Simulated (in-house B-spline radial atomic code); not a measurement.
**Rf²¹⁺: excited configurations in jj coupling**

Wanted: excitation energies of Rf²¹⁺ as differences of total energies (ΔSCF).

Method: Dirac-Hartree-Fock, average of configuration, Fermi nucleus, basis-set limit. Code: in-house B-spline radial atomic code version 1.

## (1) Starting point

- element: rutherfordium (Z = 104)
- charge: +21
- electrons: 83
- configuration: 1s2 2s2 2p6 3s2 3p6 3d10 4s2 4p6 4d10 4f14 5s2 5p6 5d10 5f-3 6s2
- Hamiltonian: Dirac-Coulomb
- nucleus: Fermi, rms radius 5.953 fm

In configurations, a minus sign after the shell means j = l − 1/2 and a plus sign j = l + 1/2; the count of electrons follows.

The configuration is taken from the isoelectronic series, and need not be the lowest at this charge.

Settings of the run:

```ini
Z = 104
electrons = 83.0
configuration = 1s2 2s2 2p6 3s2 3p6 3d10 4s2 4p6 4d10 4f14 5s2 5p6 5d10 5f-3 6s2
hamiltonian = dirac
method = hf
spin_polarised = False
nucleus = fermi
rms_radius = 5.953235317554127
mass_number = 267
atomic_mass = 267.121787
speed_of_light = 137.035999084
```

From the earlier run of the reference: total energy -38542.846929 hartree. Levels, eight at most:

```tsv
orbital	occupation	energy (eV)	<r> (bohr)
4f7/2	8	-1210.85	0.2857
5s1/2	2	-1040.72	0.5201
5p1/2	2	-945.84	0.5324
5p3/2	4	-807.28	0.6013
5d3/2	4	-664.89	0.6332
5d5/2	6	-637.17	0.6537
6s1/2	2	-485.84	0.9558
5f5/2	3	-474.15	0.7214
```

## (2) 1s2 2s2 2p6 3s2 3p6 3d10 4s2 4p6 4d10 4f14 5s2 5p6 5d10 5f+2 6s2 10f+1

Changes to the settings of step 1:

```diff
@@ -2,3 +2,3 @@
 electrons = 83.0
-configuration = 1s2 2s2 2p6 3s2 3p6 3d10 4s2 4p6 4d10 4f14 5s2 5p6 5d10 5f-3 6s2
+configuration = 1s2 2s2 2p6 3s2 3p6 3d10 4s2 4p6 4d10 4f14 5s2 5p6 5d10 5f+2 6s2 10f+1
 hamiltonian = dirac
```

Results of the run (chosen fields of its result record, rounded):

```text
status: converged
iterations: 9
energy [hartree]: {"total": -38528.1379004, "kinetic": 51123.3786516, "nuclear": -101522.529378, "coulomb": 12434.3051884, "exact_exchange": -563.292362406}
breit [hartree]: {"gaunt": 66.34939, "retardation": -6.858872, "frequency_dependence": -1.816155}
qed [hartree]: {"self_energy": 59.29392, "uehling": -18.24795, "wichmann_kroll": 1.096622}
recoil [hartree]: 0.04173118
total_with_corrections [hartree]: -38428.2792088
orbitals [hartree, bohr; first row names the columns]:
  - ["name", "occ", "eps", "<r>"]
  - ["1s1/2", 2.0, -5828.4825, 0.011244]
  - ["2s1/2", 2.0, -1167.1545, 0.04624]
  - ["2p1/2", 2.0, -1130.6313, 0.036683]
  - ["2p3/2", 4.0, -866.15813, 0.048659]
  - ["3s1/2", 2.0, -323.90137, 0.12129]
  - ["3p1/2", 2.0, -307.01709, 0.11307]
  - ["3p3/2", 4.0, -243.63415, 0.13434]
  - ["3d3/2", 4.0, -217.77911, 0.11515]
  - ["3d5/2", 6.0, -206.11396, 0.12117]
  - ["4s1/2", 2.0, -104.12928, 0.26062]
  - ["4p1/2", 2.0, -96.148187, 0.25719]
  - ["4p3/2", 4.0, -78.362716, 0.29578]
  - ["4d3/2", 4.0, -65.948536, 0.2883]
  - ["4d5/2", 6.0, -62.856506, 0.29921]
  - ["4f5/2", 6.0, -46.498294, 0.28029]
  - ["4f7/2", 8.0, -45.662476, 0.28531]
  - ["5s1/2", 2.0, -39.267183, 0.51872]
  - ["5p1/2", 2.0, -35.678317, 0.5302]
  - ["5p3/2", 4.0, -30.683038, 0.59884]
  - ["5d3/2", 4.0, -25.160838, 0.62895]
  - ["5d5/2", 6.0, -24.467629, 0.64944]
  - ["5f7/2", 2.0, -18.133046, 0.72186]
  - ["6s1/2", 2.0, -18.598276, 0.94552]
  - ["10f7/2", 1.0, -3.018693, 5.215]
sum_r [bohr^k]: {"-1": 976.6033, "1": 31.16337, "2": 44.40357}
energy_minus_base [hartree]: 14.7090285
energy_minus_base_with_corrections [hartree]: 14.7039628
```

It took 3.2 s on 1 thread, shared host.

energy_minus_base is the energy less that of the reference run.

## (3) Run with 1s2 2s2 2p6 3s2 3p6 3d10 4s2 4p6 4d10 4f-6 4f+7 5s2 5p6 5d10 5f-3 6s2 7p+1

Settings of the run:

```ini
Z = 104
electrons = 83.0
configuration = 1s2 2s2 2p6 3s2 3p6 3d10 4s2 4p6 4d10 4f-6 4f+7 5s2 5p6 5d10 5f-3 6s2 7p+1
hamiltonian = dirac
method = hf
spin_polarised = False
nucleus = fermi
rms_radius = 5.953235317554127
mass_number = 267
atomic_mass = 267.121787
speed_of_light = 137.035999084
```

Results of the run:

```text
status: converged
iterations: 9
energy [hartree]: {"total": -38508.1950023, "kinetic": 51109.3470548, "nuclear": -101452.295103, "coulomb": 12394.4446951, "exact_exchange": -559.691649551}
breit [hartree]: {"gaunt": 66.37178, "retardation": -6.861462, "frequency_dependence": -1.817937}
qed [hartree]: {"self_energy": 59.30199, "uehling": -18.24995, "wichmann_kroll": 1.096744}
recoil [hartree]: 0.04175093
total_with_corrections [hartree]: -38408.3120852
orbitals [hartree, bohr; first row names the columns]:
  - ["name", "occ", "eps", "<r>"]
  - ["1s1/2", 2.0, -5829.1882, 0.011245]
  - ["2s1/2", 2.0, -1167.9392, 0.046242]
  - ["2p1/2", 2.0, -1131.3966, 0.036685]
  - ["2p3/2", 4.0, -866.94802, 0.048661]
  - ["3s1/2", 2.0, -324.76416, 0.12128]
  - ["3p1/2", 2.0, -307.92093, 0.11307]
  - ["3p3/2", 4.0, -244.45139, 0.1343]
  - ["3d3/2", 4.0, -218.71795, 0.11516]
  - ["3d5/2", 6.0, -206.88836, 0.12111]
  - ["4s1/2", 2.0, -104.71331, 0.26008]
  - ["4p1/2", 2.0, -96.777956, 0.25657]
  - ["4p3/2", 4.0, -78.813229, 0.29485]
  - ["4d3/2", 4.0, -66.494928, 0.28717]
  - ["4d5/2", 6.0, -63.239131, 0.29794]
  - ["4f5/2", 6.0, -47.159794, 0.27818]
  - ["4f7/2", 7.0, -46.160498, 0.2834]
  - ["5s1/2", 2.0, -39.285757, 0.51584]
  - ["5p1/2", 2.0, -35.780298, 0.52747]
  - ["5p3/2", 4.0, -30.556954, 0.59489]
  - ["5d3/2", 4.0, -25.281742, 0.62433]
  - ["5d5/2", 6.0, -24.222525, 0.64455]
  - ["5f5/2", 3.0, -18.169061, 0.7043]
  - ["6s1/2", 2.0, -18.351408, 0.94163]
  - ["7p3/2", 1.0, -9.4600526, 1.7362]
sum_r [bohr^k]: {"-1": 975.9281, "1": 27.94119, "2": 17.55854}
energy_minus_base [hartree]: 34.6519265
energy_minus_base_with_corrections [hartree]: 34.6710864
```

Wall time 1.1 s (1 thread, shared host).

## (4) 1s2 2s2 2p6 3s2 3p6 3d10 4s2 4p6 4d10 4f14 5s2 5p6 5d-3 5d+6 5f-3 6s2 10g+1

Settings of the run:

```ini
Z = 104
electrons = 83.0
configuration = 1s2 2s2 2p6 3s2 3p6 3d10 4s2 4p6 4d10 4f14 5s2 5p6 5d-3 5d+6 5f-3 6s2 10g+1
hamiltonian = dirac
method = hf
spin_polarised = False
nucleus = fermi
rms_radius = 5.953235317554127
mass_number = 267
atomic_mass = 267.121787
speed_of_light = 137.035999084
```

Results of the run:

```text
status: converged
iterations: 9
energy [hartree]: {"total": -38521.1256624, "kinetic": 51115.5085409, "nuclear": -101498.757476, "coulomb": 12424.035052, "exact_exchange": -561.91177957}
breit [hartree]: {"gaunt": 66.33263, "retardation": -6.855389, "frequency_dependence": -1.816179}
qed [hartree]: {"self_energy": 59.2935, "uehling": -18.24834, "wichmann_kroll": 1.096645}
recoil [hartree]: 0.04173057
total_with_corrections [hartree]: -38421.28106
orbitals [hartree, bohr; first row names the columns]:
  - ["name", "occ", "eps", "<r>"]
  - ["1s1/2", 2.0, -5828.7153, 0.011244]
  - ["2s1/2", 2.0, -1167.3552, 0.046239]
  - ["2p1/2", 2.0, -1130.8335, 0.036682]
  - ["2p3/2", 4.0, -866.35928, 0.048657]
  - ["3s1/2", 2.0, -324.02882, 0.12129]
  - ["3p1/2", 2.0, -307.17366, 0.11307]
  - ["3p3/2", 4.0, -243.74412, 0.13433]
  - ["3d3/2", 4.0, -217.95223, 0.11516]
  - ["3d5/2", 6.0, -206.21345, 0.12115]
  - ["4s1/2", 2.0, -104.23678, 0.26061]
  - ["4p1/2", 2.0, -96.254594, 0.25719]
  - ["4p3/2", 4.0, -78.468798, 0.29573]
  - ["4d3/2", 4.0, -66.045715, 0.28872]
  - ["4d5/2", 6.0, -62.959158, 0.29911]
  - ["4f5/2", 6.0, -46.665439, 0.28003]
  - ["4f7/2", 8.0, -45.732601, 0.28534]
  - ["5s1/2", 2.0, -39.320348, 0.51834]
  - ["5p1/2", 2.0, -35.74124, 0.53007]
  - ["5p3/2", 4.0, -30.695845, 0.59827]
  - ["5d3/2", 3.0, -25.443923, 0.62834]
  - ["5d5/2", 6.0, -24.423307, 0.64869]
  - ["5f5/2", 3.0, -18.31409, 0.71224]
  - ["6s1/2", 2.0, -18.633252, 0.94482]
  - ["10g9/2", 1.0, -2.6499242, 5.7566]
sum_r [bohr^k]: {"-1": 976.3748, "1": 31.75759, "2": 51.45925}
energy_minus_base [hartree]: 21.7212665
energy_minus_base_with_corrections [hartree]: 21.7021116
```

Run time: 1.4 s. Hardware: 1 thread, shared host.

## (5) 1s2 2s2 2p6 3s2 3p6 3d10 4s2 4p6 4d10 4f14 5s2 5p6 5d10 5f-2 6s2 8p-1

Settings of the run:

```ini
Z = 104
electrons = 83.0
configuration = 1s2 2s2 2p6 3s2 3p6 3d10 4s2 4p6 4d10 4f14 5s2 5p6 5d10 5f-2 6s2 8p-1
hamiltonian = dirac
method = hf
spin_polarised = False
nucleus = fermi
rms_radius = 5.953235317554127
mass_number = 267
atomic_mass = 267.121787
speed_of_light = 137.035999084
```

Results of the run:

```text
status: converged
iterations: 9
energy [hartree]: {"total": -38532.4180372, "kinetic": 51129.6982244, "nuclear": -101556.199022, "coulomb": 12457.5035298, "exact_exchange": -563.420769446}
breit [hartree]: {"gaunt": 66.36638, "retardation": -6.859623, "frequency_dependence": -1.815686}
qed [hartree]: {"self_energy": 59.29348, "uehling": -18.24827, "wichmann_kroll": 1.096647}
recoil [hartree]: 0.04173
total_with_corrections [hartree]: -38432.5433826
orbitals [hartree, bohr; first row names the columns]:
  - ["name", "occ", "eps", "<r>"]
  - ["1s1/2", 2.0, -5828.1649, 0.011244]
  - ["2s1/2", 2.0, -1166.8489, 0.04624]
  - ["2p1/2", 2.0, -1130.3266, 0.036684]
  - ["2p3/2", 4.0, -865.8521, 0.048659]
  - ["3s1/2", 2.0, -323.60765, 0.12129]
  - ["3p1/2", 2.0, -306.74528, 0.11308]
  - ["3p3/2", 4.0, -243.32887, 0.13434]
  - ["3d3/2", 4.0, -217.52544, 0.11516]
  - ["3d5/2", 6.0, -205.791, 0.12117]
  - ["4s1/2", 2.0, -103.84634, 0.26063]
  - ["4p1/2", 2.0, -95.876885, 0.25718]
  - ["4p3/2", 4.0, -78.077861, 0.29578]
  - ["4d3/2", 4.0, -65.679892, 0.28837]
  - ["4d5/2", 6.0, -62.566331, 0.29919]
  - ["4f5/2", 6.0, -46.265676, 0.28022]
  - ["4f7/2", 8.0, -45.344178, 0.28543]
  - ["5s1/2", 2.0, -38.999604, 0.51886]
  - ["5p1/2", 2.0, -35.485524, 0.53074]
  - ["5p3/2", 4.0, -30.380725, 0.599]
  - ["5d3/2", 4.0, -25.060619, 0.62961]
  - ["5d5/2", 6.0, -24.103137, 0.64985]
  - ["5f5/2", 2.0, -18.062471, 0.71321]
  - ["6s1/2", 2.0, -18.361025, 0.94643]
  - ["8p1/2", 1.0, -6.9524881, 2.3575]
sum_r [bohr^k]: {"-1": 976.9271, "1": 28.29827, "2": 20.11119}
energy_minus_base [hartree]: 10.4288917
energy_minus_base_with_corrections [hartree]: 10.4397891
```

Wall time 1.1 s (1 thread, shared host).

## (6) Energies above the reference

| net move | configuration | energy above the reference (eV) | with Breit, QED, recoil (eV) | largest <r> (bohr) |
| --- | --- | --- | --- | --- |
| 5f5/2 → 8p1/2 | 1s2 2s2 2p6 3s2 3p6 3d10 4s2 4p6 4d10 4f14 5s2 5p6 5d10 5f-2 6s2 8p-1 | 283.78 | 284.08 | 2.36 |
| 3×5f5/2 → 10f7/2, 2×5f7/2 | 1s2 2s2 2p6 3s2 3p6 3d10 4s2 4p6 4d10 4f14 5s2 5p6 5d10 5f+2 6s2 10f+1 | 400.25 | 400.12 | 5.21 |
| 5d3/2 → 10g9/2 | 1s2 2s2 2p6 3s2 3p6 3d10 4s2 4p6 4d10 4f14 5s2 5p6 5d-3 5d+6 5f-3 6s2 10g+1 | 591.07 | 590.54 | 5.76 |
| 4f7/2 → 7p3/2 | 1s2 2s2 2p6 3s2 3p6 3d10 4s2 4p6 4d10 4f-6 4f+7 5s2 5p6 5d10 5f-3 6s2 7p+1 | 942.93 | 943.45 | 1.74 |

What this shows: At the bottom stands 5f5/2 → 8p1/2 (283.78 eV), at the top 4f7/2 → 7p3/2 (942.93 eV). 2 of them lie more than 2 % above the ionisation threshold that Koopmans' theorem gives (474.15 eV), where such states can decay by emitting an electron. Two partly filled shells share a symmetry and can mix in the average, which may lower the energy, for: 3×5f5/2 → 10f7/2, 2×5f7/2. These are averages over configurations, without correlation, not spectroscopic levels.
